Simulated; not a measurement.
# F on GdZn (100), part 4 of 4

Aim: for GdZn, cut and relax a (100) slab, then find where and how strongly F adsorbs.

DFT PBE+U, scalar-relativistic, plane waves, PAW. Earlier steps stand in the parts before.

## 7. F at the bridge (Gd-Gd) site

File input.yaml:

```yaml
crystal:
  lattice:
    - [3.6115010093, 0.0, 0.0]
    - [0.0, 3.6115010093, 0.0]
    - [0.0, 0.0, 24.417251514]
  atoms:
    - { symbol: Zn, position: [0.5, 0.5, 0.3481145286] }
    - { symbol: Gd, position: [0.0, 0.0, 0.4220684093], spin: 8.02 }
    - { symbol: Zn, position: [0.5, 0.5, 0.499003667] }
    - { symbol: Gd, position: [0.0, 0.0, 0.5671781336], spin: 8.07 }
    - { symbol: F, position: [0.0, 0.5, 0.6400774114], spin: 1.0 }
basis:
  ecutwfc: 420
kpoints:
  mp_grid: { grid: [7, 7, 1] }
hamiltonian:
  xc: pbe
  hubbard: { sites: [{ species: Gd, l: f, u_eff: 6.0 }] }
scf:
  occupations: { method: gaussian, width: 0.1 }
  lower_state_search: "off"
output:
  forces: true
  eigenvalues: true
  populations: true
  write_density: true
  write_potential: true
  elf: true
  volumetric_format: npy
magnetization:
  spin_polarized: true
relax:
  adjacent_minimum: "off"
  f_tol: 0.03
  max_steps: 70
  constraints: [{ sites: [0, 1] }]
efield:
  axis: 3
  dipole_correction: true
  ramp_width: 0.04
```

The run is started by

```sh
> dft run input.yaml --threads 4 --pin off --max-ram 10240MiB --backend cpu --events-out ev --progress --plain --runs-dir out
```

Output:

```text
Warning: RAYON_NUM_THREADS=4 ignored (pool sized by the plan → 4); use --threads N
Zn: projections on atomic orbitals take those of the free atom [Ar] 3d10 4s2, of charge +0.00 (hamiltonian.pseudopotentials.projection_atoms); the dataset's partial waves leave at most 6.8e-7 of an orbital's norm unspanned inside its sphere
Gd: projections on atomic orbitals take those of the free atom [Kr 4d10] 4f7 5s2 5p6 5d1 6s2, of charge +0.00 (hamiltonian.pseudopotentials.projection_atoms); the dataset's partial waves leave at most 2.5e-4 of an orbital's norm unspanned inside its sphere
F: projections on atomic orbitals take those of the free atom [He] 2s2 2p5, of charge +0.00 (hamiltonian.pseudopotentials.projection_atoms); the dataset's partial waves leave at most 1.6e-8 of an orbital's norm unspanned inside its sphere
Engine: dft, x86_64-unknown-linux-gnu
Pseudopotentials: kind: paw
Pseudopotential: Zn, paw, valence charge 12, recommended cutoff 420 eV (normal), Zn.paw
Pseudopotential: Gd, paw, valence charge 18, recommended cutoff 420 eV (normal), Gd.paw
Pseudopotential: F, paw, valence charge 7, recommended cutoff 420 eV (normal), F.paw
Functional definition: PBE
  parameter kappa = 0.804
  parameter beta = 0.06672455060314922
  exchange = pbe_x(kappa = kappa, mu = beta*pi^2/3)
  correlation = pbe_c(beta = beta)
Crystal: 5 atoms, lattice volume = 318.473 Å³
Basis set: ecut = 420 eV, 6169 PW (Γ), exchange–correlation on 50×50×360 points (8 copies of the dense FFT grid, shifted against one another)
Bands: 51, of which v1, the nominal top of the filled ones, is band 34 counted from 1 (33 counted from 0)
Symmetry: 4 space group operations
k-points: 16 of 49
Non-local potential: Zn, projectors of the file, l = 0: 2, l = 1: 2, l = 2: 3, l = 3: 1
Non-local potential: Gd, projectors of the file, l = 0: 3, l = 1: 2, l = 2: 2, l = 3: 3
Non-local potential: F, projectors of the file, l = 0: 2, l = 1: 2, l = 2: 1
PAW form: soft (Blöchl's): semilocal exchange-correlation on the pseudo side does not see the compensation charge
PAW one-centre angular grid: Zn, 590 points (default); XC on 64 Gauss nodes
PAW one-centre angular grid: Gd, 590 points (default); XC on 64 Gauss nodes
PAW one-centre angular grid: F, 110 points (default); XC on 64 Gauss nodes
Initial density: superposition of atomic densities (neutral atoms: chi_scale 0, normalization atom)
Starting moments: Σ|m| = 17.09 μB on 3 of 5 sites
Initial wavefunctions: pseudopotential atomic-orbital guess
Functional: x = pbe(κ = 0.804, μ = 0.2195149727645171), c = pbe(β = 0.06672455060314922)
SCF iter   1: F=—  HF=-26108.562581 eV  |F-HF|=—  |Δ(HF+E_count)|=         —  Δρ=1.27e-1 (↑9.59e-2 ↓1.27e-1)  dr2=1.28e1  dr2_m=3.54e1  M=16.332 μB ∫|m|=16.411 μB  β_m=0.30  ethr=3.10e-3  p=0.000 e·Å  D=1.48e-6 V/Å  ΔV_dip=-0.00 eV  dr2_dipole=2.68e0  V_vac-E_F(+/−)=5.66/5.66 eV  ⟨swp⟩=9.6  Hψ=7874  notcnv=0
efield: sawtooth ramp at fractional position 0.9741 (placed from the atoms, in the widest stretch of the axis that holds none; the zero of the levels goes with the place), width 0.0400; the density the first Hamiltonian is built on has a dipole p = 0.000 e·Å; the dipole correction subtracts the counter field D = 1.48e-6 V/Å, which shifts the + side's vacuum level by -0.00 eV against the − side's; the planar-averaged density in the ramp window peaks in size at 3.5e-6 e/Å³
preconditioner: auto → none  [metal: Δε(μ)=0.006 eV  Ē_g=12.079 eV  σ=0.100 eV  W_gap=0.03  n_scr=52 (ndim 8)  ℏωp=16.4 eV  f_vac=0.600  D(μ)=4.84/eV (n_scr^D=12)  sad-step TF]
SCF iter   2: F=—  HF=-26109.671585 eV  |F-HF|=—  |Δ(HF+E_count)|=    1.11e0  Δρ=8.82e-2 (↑7.29e-2 ↓8.82e-2)  dr2=6.67e0  dr2_m=1.88e1  M=16.131 μB ∫|m|=16.202 μB  β_m=0.30  ethr=3.10e-3  p=0.000 e·Å  D=1.28e-6 V/Å  ΔV_dip=-0.00 eV  dr2_dipole=2.18e0  V_vac-E_F(+/−)=5.72/5.72 eV  ⟨swp⟩=3.0  Hψ=3769  notcnv=0  defer=99  κ⁻¹=1.0e0(r=1)
SCF iter   3: F=—  HF=-26120.600629 eV  |F-HF|=—  |Δ(HF+E_count)|=    1.09e1  Δρ=9.18e-2 (↑6.34e-2 ↓9.18e-2)  dr2=3.87e2  dr2_m=1.13e1  M=17.551 μB ∫|m|=17.618 μB  β_m=1.00  ethr=3.10e-3  p=-0.723 e·Å  D=-4.11e-1 V/Å  ΔV_dip=10.03 eV  dr2_dipole=1.82e2  V_vac-E_F(+/−)=10.05/0.01 eV  ⟨swp⟩=9.9  Hψ=6842  notcnv=0  defer=160  κ⁻¹=2.5e-3(r=2)
SCF iter   4: F=—  HF=-26108.890696 eV  |F-HF|=—  |Δ(HF+E_count)|=    1.17e1  Δρ=3.44e-2 (↑3.05e-2 ↓3.44e-2)  dr2=1.70e0  dr2_m=3.00e0  M=15.076 μB ∫|m|=15.186 μB  β_m=0.30  ethr=3.10e-3  p=-0.087 e·Å  D=-4.92e-2 V/Å  ΔV_dip=1.20 eV  dr2_dipole=8.57e-2  V_vac-E_F(+/−)=5.47/4.27 eV  ⟨swp⟩=6.6  Hψ=5750  notcnv=0  defer=136  κ⁻¹=1.1e-3(r=3)
SCF iter   5: F=—  HF=-26110.473331 eV  |F-HF|=—  |Δ(HF+E_count)|=    1.58e0  Δρ=2.37e-2 (↑2.32e-2 ↓2.37e-2)  dr2=4.55e-1  dr2_m=1.56e0  M=14.916 μB ∫|m|=15.033 μB  β_m=0.30  ethr=2.54e-3  p=-0.103 e·Å  D=-5.87e-2 V/Å  ΔV_dip=1.43 eV  dr2_dipole=1.33e-1  V_vac-E_F(+/−)=6.19/4.76 eV  ⟨swp⟩=3.8  Hψ=2865  notcnv=0  defer=106  κ⁻¹=2.9e-5(r=4)
SCF iter   6: F=—  HF=-26111.232148 eV  |F-HF|=—  |Δ(HF+E_count)|=   7.59e-1  Δρ=1.79e-2 (↑1.79e-2 ↓1.54e-2)  dr2=1.05e-1  dr2_m=8.00e-1  M=14.886 μB ∫|m|=14.993 μB  β_m=0.30  ethr=6.79e-4  p=-0.184 e·Å  D=-1.04e-1 V/Å  ΔV_dip=2.55 eV  dr2_dipole=2.37e-2  V_vac-E_F(+/−)=6.87/4.33 eV  ⟨swp⟩=3.9  Hψ=3574  notcnv=0  defer=113  κ⁻¹=2.3e-5(r=5)
SCF iter   7: F=—  HF=-26111.642521 eV  |F-HF|=—  |Δ(HF+E_count)|=   4.10e-1  Δρ=1.27e-2 (↑1.17e-2 ↓1.27e-2)  dr2=2.41e-2  dr2_m=4.32e-1  M=14.875 μB ∫|m|=14.970 μB  β_m=0.30  ethr=1.56e-4  p=-0.200 e·Å  D=-1.14e-1 V/Å  ΔV_dip=2.78 eV  dr2_dipole=1.31e-3  V_vac-E_F(+/−)=6.96/4.19 eV  ⟨swp⟩=2.8  Hψ=2894  notcnv=0  defer=114  κ⁻¹=1.5e-5(r=6)
SCF iter   8: F=—  HF=-26111.851494 eV  |F-HF|=—  |Δ(HF+E_count)|=   2.09e-1  Δρ=9.03e-3 (↑8.96e-3 ↓9.03e-3)  dr2=3.85e-3  dr2_m=2.35e-1  M=14.843 μB ∫|m|=14.934 μB  β_m=1.20  ethr=3.60e-5  p=-0.209 e·Å  D=-1.19e-1 V/Å  ΔV_dip=2.89 eV  dr2_dipole=4.13e-4  V_vac-E_F(+/−)=7.00/4.11 eV  ⟨swp⟩=2.1  Hψ=3038  notcnv=0  defer=114
Mixer restart at iter 8: flushing history
spin-set hold released at iteration 8 (site moments contracting): the magnetisation degrees of freedom join the quasi-Newton model from the next iteration; the mixer history was flushed
SCF iter   9: F=—  HF=-26111.974508 eV  |F-HF|=—  |Δ(HF+E_count)|=   1.23e-1  Δρ=1.04e-3 (↑1.04e-3 ↓1.01e-3)  dr2=6.54e-2  dr2_m=2.09e-3  M=14.814 μB ∫|m|=14.901 μB  β_m=1.20  ethr=5.74e-6  p=-0.220 e·Å  D=-1.25e-1 V/Å  ΔV_dip=3.05 eV  dr2_dipole=2.12e-2  V_vac-E_F(+/−)=7.03/3.98 eV  ⟨swp⟩=3.3  Hψ=4315  notcnv=0  defer=116  κ⁻¹=1.0e0(r=1)
SCF iter  10: F=—  HF=-26112.092176 eV  |F-HF|=—  |Δ(HF+E_count)|=   1.18e-1  Δρ=2.46e-3 (↑2.46e-3 ↓1.77e-3)  dr2=1.87e0  dr2_m=1.09e-3  M=14.767 μB ∫|m|=14.867 μB  β_m=1.20  ethr=5.74e-6  p=-0.163 e·Å  D=-9.27e-2 V/Å  ΔV_dip=2.26 eV  dr2_dipole=6.32e-1  V_vac-E_F(+/−)=6.62/4.36 eV  ⟨swp⟩=4.3  Hψ=4075  notcnv=0  defer=108  κ⁻¹=7.2e-2(r=2)
SCF iter  11: F=—  HF=-26112.025295 eV  |F-HF|=—  |Δ(HF+E_count)|=   6.69e-2  Δρ=4.09e-4 (↑4.03e-4 ↓4.09e-4)  dr2=7.16e-4  dr2_m=2.08e-4  M=14.787 μB ∫|m|=14.885 μB  β_m=1.20  ethr=5.74e-6  p=-0.212 e·Å  D=-1.20e-1 V/Å  ΔV_dip=2.94 eV  dr2_dipole=1.69e-5  V_vac-E_F(+/−)=6.96/4.02 eV  ⟨swp⟩=3.8  Hψ=3789  notcnv=0  defer=112  κ⁻¹=5.6e-5(r=3)
SCF iter  12: F=—  HF=-26112.053154 eV  |F-HF|=—  |Δ(HF+E_count)|=   2.79e-2  Δρ=2.20e-4 (↑2.20e-4 ↓2.13e-4)  dr2=4.25e-4  dr2_m=3.19e-5  M=14.780 μB ∫|m|=14.885 μB  β_m=1.20  ethr=1.07e-6  p=-0.213 e·Å  D=-1.21e-1 V/Å  ΔV_dip=2.96 eV  dr2_dipole=9.43e-6  V_vac-E_F(+/−)=6.94/3.98 eV  ⟨swp⟩=2.0  Hψ=3121  notcnv=0  defer=110  κ⁻¹=4.4e-5(r=4)
SCF iter  13: F=—  HF=-26112.068118 eV  |F-HF|=—  |Δ(HF+E_count)|=   1.50e-2  Δρ=1.06e-4 (↑1.06e-4 ↓9.16e-5)  dr2=1.23e-4  dr2_m=6.00e-6  M=14.775 μB ∫|m|=14.888 μB  β_m=1.20  ethr=6.34e-7  p=-0.214 e·Å  D=-1.21e-1 V/Å  ΔV_dip=2.96 eV  dr2_dipole=1.17e-5  V_vac-E_F(+/−)=6.94/3.97 eV  ⟨swp⟩=2.6  Hψ=2941  notcnv=0  defer=110  κ⁻¹=1.3e-5(r=5)
SCF iter  14: F=—  HF=-26112.071570 eV  |F-HF|=—  |Δ(HF+E_count)|=   3.45e-3  Δρ=4.98e-5 (↑4.67e-5 ↓4.98e-5)  dr2=1.76e-5  dr2_m=3.20e-6  M=14.775 μB ∫|m|=14.893 μB  β_m=1.20  ethr=1.84e-7  p=-0.214 e·Å  D=-1.22e-1 V/Å  ΔV_dip=2.97 eV  dr2_dipole=2.11e-6  V_vac-E_F(+/−)=6.93/3.96 eV  ⟨swp⟩=2.7  Hψ=2661  notcnv=0  defer=110  κ⁻¹=3.1e-6(r=6)
SCF iter  15: F=—  HF=-26112.072012 eV  |F-HF|=—  |Δ(HF+E_count)|=   4.41e-4  Δρ=2.76e-5 (↑2.76e-5 ↓2.51e-5)  dr2=2.91e-6  dr2_m=1.05e-6  M=14.775 μB ∫|m|=14.895 μB  β_m=1.20  ethr=2.63e-8  p=-0.214 e·Å  D=-1.22e-1 V/Å  ΔV_dip=2.97 eV  dr2_dipole=3.18e-8  V_vac-E_F(+/−)=6.93/3.96 eV  ⟨swp⟩=27.0  Hψ=20640  notcnv=0  κ⁻¹=3.7e-7(r=7)
SCF iter  16: F=-26112.072113 eV  HF=-26112.072089 eV  |F-HF|=2.36e-5  |Δ(HF+E_count)|=   7.74e-5  Δρ=1.19e-5 (↑9.78e-6 ↓1.19e-5)  dr2=5.84e-7  dr2_m=1.19e-7  M=14.775 μB ∫|m|=14.896 μB  ethr=4.35e-9  p=-0.214 e·Å  D=-1.22e-1 V/Å  ΔV_dip=2.97 eV  dr2_dipole=1.50e-8  V_vac-E_F(+/−)=6.93/3.96 eV  ⟨swp⟩=16.0  Hψ=16116  notcnv=0
SCF 1 converged in 16 iterations: F = -26112.072113 eV  dr2 = 5.84e-7
  Residual-converged pass: ⟨swp⟩=1.2  Hψ=1766  notcnv=0  max |occ|·‖R‖ = 7.0e-9 eV (tolerance 1.0e-8 eV)  dr2=5.84e-7  dr2_m=1.19e-7  dr2_onsite=2.14e-5  max |Δocc| = 3.5e-11
relax step   1: F+E_penalty+E_count = -26112.07211264 eV  Δ(F+E_penalty+E_count) = +0.000e0 eV  max|allowed force component| = 3.067e0 eV/Å  Δτ_max = 0.0000 Å  (16 SCF iters, dr2 threshold 2.25e-5 eV, accepted)
[... 16 lines left out ...]
relax step   2: F+E_penalty+E_count = -26112.73555421 eV  Δ(F+E_penalty+E_count) = -6.634e-1 eV  max|allowed force component| = 5.864e-1 eV/Å  Δτ_max = 0.1950 Å  (9 SCF iters, dr2 threshold 1.00e-4 eV, accepted)
[... 13 lines left out ...]
relax step   3: F+E_penalty+E_count = -26112.75916494 eV  Δ(F+E_penalty+E_count) = -2.361e-2 eV  max|allowed force component| = 6.955e-2 eV/Å  Δτ_max = 0.1182 Å  (8 SCF iters, dr2 threshold 2.15e-5 eV, accepted)
[... 14 lines left out ...]
relax step   4: F+E_penalty+E_count = -26112.75995441 eV  Δ(F+E_penalty+E_count) = -7.895e-4 eV  max|allowed force component| = 1.713e-2 eV/Å  Δτ_max = 0.0307 Å  (11 SCF iters, accepted)
WARN: The output density's exchange-correlation potential varies sharply where the density is thin. Do not read a vacuum level from v_tot or v_xc, or from such a field of the output density. On a cell that repeats whose density bears no net charge and no dipole along the vacuum's axis use v_es (v_loc + v_h of the components); under efield.dipole_correction with no amplitude use v_es + v_field, which holds any external_charges[].barrier, or the levels of the report's work_function block, which leave it out; under a non-zero efield.amplitude the vacuum is tilted and has no level; on a cell that repeats and bears such a dipole with no correction it is tilted too, and efield.dipole_correction with no amplitude gives each side of its ramp a level where efield: is served; in a cell that repeats whose density bears a net charge (total_charge, or a fill off its count) it is curved and has none; of a slab under crystal.periodic whose density bears no net charge use v_es, which has a level on each side, short of where the two are joined; of another it falls or rises all the way out and has none; of a slab beside external_charges read slab_vacuum_level instead, which it has where they leave it neutral. The grid or the basis barely resolves most such structure, and the values can differ between equally converged runs; as a rule a tighter scf.convergence.dr2_threshold does not remove it. Where the density itself ripples (under the LDA too) a higher basis.ecutwfc lessens it. The files hold the spikes' plane waves up to the density's cutoff. Files: v_tot_of_output_density and the like, and their columns of v_z.tsv (output.write_potential); v_xc_of_output_density and the like, and their columns of v_comp_z.tsv (output.write_potential_components). Measured: with its Gaussian average of σ = 0.25 Å subtracted twice, the exchange-correlation potential is over 0.1 eV at 270 of the grid points where the equally averaged density (valence and model cores) is under 1e-3 e/Å³, and 0.294 eV at the most among them, at an averaged density of 1.4e-7 e/Å³. The input density's (outcome.potential() and, of a run that writes arrays, v_tot and v_xc) is over 0.1 eV, so measured, at 173 points of its own thin density, 0.353 eV at the most. See output.write_potential in the manual, Limitations
SCF converged after 11 iterations
Stability not checked: this state was not tested for a lower state beside it, because the mixer in use, unlike msr1, does not test its closes by its own steps (another_mixer; see scf.mixing.algorithm and scf.lower_state_search)
Magnetization: 14.7280 μB (40.8640 up, 26.1360 down)
Absolute magnetization: 14.8526 μB (∫|ρ↑−ρ↓|, with the PAW one-centre terms)
Spin contamination: 0.0418 ħ² per cell (⟨S²⟩ above its minimum at these occupations)
Per-site moments (μB) at R_I (Å): [(-0.004116154219518576, 1.290156293386498), (7.231552072651102, 1.290156293386498), (-0.0036813538344398528, 1.3003364870555798), (6.8861213173606375, 0.9243158902825132), (-0.011384765706784946, 0.9243158902825132)]
Free energy (F): -26112.759954 eV
Harris-Foulkes:  -26112.759954 eV  (|F-HF|=2.06e-9)
Internal energy: -26112.749736 eV  (E = F + TS)
E sigma→0 (E₀):  -26112.754845 eV
Entropy (-TS):   -0.010219 eV (-2.044 meV/atom)
Fermi energy:    1.254225 eV
Dipole field:    D = 0.007402 V/Å  (p = 0.013028 e·Å, saw-weighted, corrected)
Work function:   Φ+ = 3.7415 eV   Φ− = 3.9223 eV
Levels:          The Fermi level and band energies are counted from a zero that moves with the ramp; work functions are not
--- Per-component energies (eV) ---
  E_band       = -725.336467
  E_kinetic    = 1273.679706
  E_local      = -65208.526545  (includes V_loc(G=0)·N_el)
  E_nonlocal   = 1863.914724
  E_hartree    = 31574.659182
  E_xc         = -821.201513
  E_vxc        = -712.046311  (∫ρ·V_xc dr)
  E_hubbard    = 0.135748  (on-site DFT+U / exact-exchange correction)
  E_vhub       = -41.830106  (the Hubbard potential's part of the band-sum identity)
  E_paw        = -16743.644310  (= ΣΔE_a)
  E_vpaw       = -1049.957720  (= ΣTr[D̂ρ^β])
  E_aug_tail   = 0.001354  (compensation charges beyond the density's cutoff)
  E_efield     = 0.000048  (sawtooth field / dipole correction)
  E_vefield    = 0.109702  (∫n·V_field dr)
  E_ewald      = 21948.231870
  E_smearing   = -0.010219  (= −TS)
  E_closure    = 0.000000  (closes the sum)
  Σ components = -26112.759954   (vs F -26112.759954, Δ=0.00e0)
--- Forces (eV/Å), atoms counted from 1 ---
  atom   1  Zn     0.00000000     0.00000000     0.15795165
  atom   2  Gd     0.00000000     0.00000000    -0.14788528
  atom   3  Zn     0.00000000     0.00000000     0.00277346
  atom   4  Gd     0.00000000     0.00000000    -0.01713168
  atom   5  F      0.00000000     0.00000000     0.00422101
  max |Σ_I F_I| component: 7.08e-5 eV/Å
--- Band table (eV; the first three rows and the last of 32) ---
  k-point 0 ↑: bands = ["-44.9068", "-44.3698", "-24.2623", "-22.1381", "-22.0656", "-21.7860", "-21.6182", "-21.5533", "-21.5491", "-7.6695", "-7.6177", "-7.5932", "-7.5752", "-7.5535", "-7.5340", "-7.5261", "-7.1296", "-7.1236", "-7.0966", "-7.0953", "-7.0741", "-7.0674", "-7.0670", "-5.8059", "-5.7885", "-5.7553", "-5.6802", "-5.6794", "-5.6305", "-5.6270", "-5.5987", "-5.5879", "-5.5328", "-5.4963", "-5.4529", "-5.0179", "-4.6987", "-3.4215", "-1.1033", "0.3429", "0.7574", "2.2857", "2.9526", "3.1687", "3.2640", "3.6489", "4.3436", "4.9072", "5.0136", "5.0989", "5.2421"]
[... 3 lines left out ...]
Occupation matrices written to <dir>
--- Relaxed structure (4 steps of the walk, 4 accepted, 0 SCFs on fresh bases) ---
  F+E_penalty+E_count = -26112.75995441 eV   max|allowed force component| = 1.713e-2 eV/Å
  atoms:
    - { symbol: Zn, position: [0.5, 0.5, 0.34811452860000003] }
    - { symbol: Gd, position: [0.0, 0.0, 0.4220684093] }
    - { symbol: Zn, position: [0.5, 0.5, 0.4977594308781308] }
    - { symbol: Gd, position: [0.0, 0.0, 0.5747981112648733] }
    - { symbol: F, position: [0.0, 0.5, 0.6291351706074679] }
--- Löwdin populations: 5 sites ---
  site symbol       q [e]    m [muB]
     0     Zn     11.3046    -0.0400
     1     Gd     18.7465     7.5354
     2     Zn     11.0464    -0.0263
     3     Gd     17.7379     7.2402
     4      F      7.4363    -0.0075
  spilling = 0.010872 (of n_electrons = 67.000000)
```

Wall time 47 s (4 threads of Intel Xeon Platinum 8488C (Sapphire Rapids), shared host); peak memory 1.1 GiB.

Step by step:

| step | E - E(step 1) (eV/cell) | largest force component (eV/Å) |
| --- | --- | --- |
| 1 | 0.0000 | 3.0666 |
| 2 | -0.6634 | 0.5864 |
| 3 | -0.6871 | 0.0696 |
| 4 | -0.6878 | 0.0171 |

Step 1 is the start.

This gives work function 3.74 eV (top face), 3.92 eV (bottom face); dipole along +c 0.013 e·Å per cell.

Site by site:

| atom | moment in the atom's sphere (μB) | Löwdin electrons |
| --- | --- | --- |
| Zn1 | 0.00 | 11.30 |
| Gd2 | 7.23 | 18.75 |
| Zn3 | 0.00 | 11.05 |
| Gd4 | 6.89 | 17.74 |
| F5 | -0.01 | 7.44 |

The Löwdin counts miss 0.73 of the 67 electrons, which the atomic orbitals do not span, so they are no charges.

Density in a lattice plane of the grid's cell (edges 3.61 and 24.42 Å, at 0.500 of the third edge), which holds Zn and F.

Ten even steps from '0' (0.00 e/Å³) to '9' (36.16 e/Å³):
```
000000
000000
000000
000000
000000
000000
000000
000000
000000
000900
000000
000000
000900
000000
000000
000000
000000
000000
000000
000000
```
Columns run along the first of these edges and rows up along the second, over one cell in 6 and 20 even steps from the bottom left corner. Atoms in the plane (fractional): Zn at (0.50, 0.35), Zn at (0.50, 0.50), F at (0.00, 0.63).

ELF in the same plane.

Values, 12 rows by 6 columns:
```
0.00 0.00 0.00 0.00 0.00 0.00
0.00 0.00 0.00 0.00 0.00 0.00
0.00 0.00 0.00 0.00 0.00 0.00
0.66 0.49 0.11 0.00 0.11 0.49
0.25 0.12 0.14 0.35 0.14 0.12
0.50 0.30 0.10 0.00 0.10 0.30
0.17 0.23 0.37 0.42 0.37 0.23
0.38 0.29 0.15 0.00 0.15 0.29
0.02 0.03 0.07 0.08 0.07 0.03
0.00 0.00 0.00 0.00 0.00 0.00
0.00 0.00 0.00 0.00 0.00 0.00
0.00 0.00 0.00 0.00 0.00 0.00
```
Columns run along the first of these edges and rows up along the second, over one cell in 6 and 12 even steps from the bottom left corner. Atoms in the plane (fractional): Zn at (0.50, 0.35), Zn at (0.50, 0.50), F at (0.00, 0.63).

Both are smooth fields of the valence electrons: close to the nuclei they are not physical.

Spin density (up less down) in a lattice plane of the grid's cell (edges 3.61 and 24.42 Å, at 0.500 of the third edge), which holds Zn and F.

Ten even steps from ' ' (-0.01 e/Å³) to '@' (0.03 e/Å³):
```
............
............
............
............
............
............
  ..........
..::::::::::
::::::--::::
..  ..@@..  
**==--::--==
@@**------**
......%%....
............
............
............
............
............
............
............
```
Columns run along the first of these edges and rows up along the second, over one cell in 6 and 20 even steps from the bottom left corner. Atoms in the plane (fractional): Zn at (0.50, 0.35), Zn at (0.50, 0.50), F at (0.00, 0.63).

Outside the cores ELF peaks at 0.83 in the shell around F, 0.6 Å from F; 0.56 beside Zn, off the lines to its neighbours, 1.6 Å from Zn; 0.51 between the atoms, 1.8 Å from Zn.

## 8. F: energies by site

No run of the free adsorbate is at hand at this level, so energies count from the lowest end. Places are fractions of a and b; there is one adsorbate per 13.0 Å². Heights count from the highest slab atom, and bonded means within 1.25 times the sum of covalent radii.

```tsv
start	ends at	energy over the lowest (eV)	height (Å)	shortest contact (Å)	Δφ, top (eV)	Δ dipole (e·Å)	moment (μB)
top (Gd) at (0.00, 0.00)	(0.00, 0.00), 1 bonded	0.82	1.98	F–Gd 1.98	+3.74	-0.269	14.84
bridge (Gd-Gd) at (0.00, 0.50)	(0.00, 0.50), 2 bonded	0.00	1.33	F–Gd 2.24	+0.35	-0.026	14.73
```

## 9. Outcome

The summary covers parts 1 to 4.

```
                   quantity                                                 value
  clean slab: work function             3.39 eV (top face), 3.94 eV (bottom face)
clean slab: dipole along +c                                    0.039 e·Å per cell
              F: lowest end  from the bridge (Gd-Gd) start, 2 bonded, 1.33 Å high
```

It raises the work function by 0.35 eV, as a dipole layer with its negative end outwards does. A start on a symmetric site keeps its symmetry, so an end may be a saddle point and not a minimum. The magnetic state reached may not be the lowest one. The runs treat Gd without spin-orbit coupling.
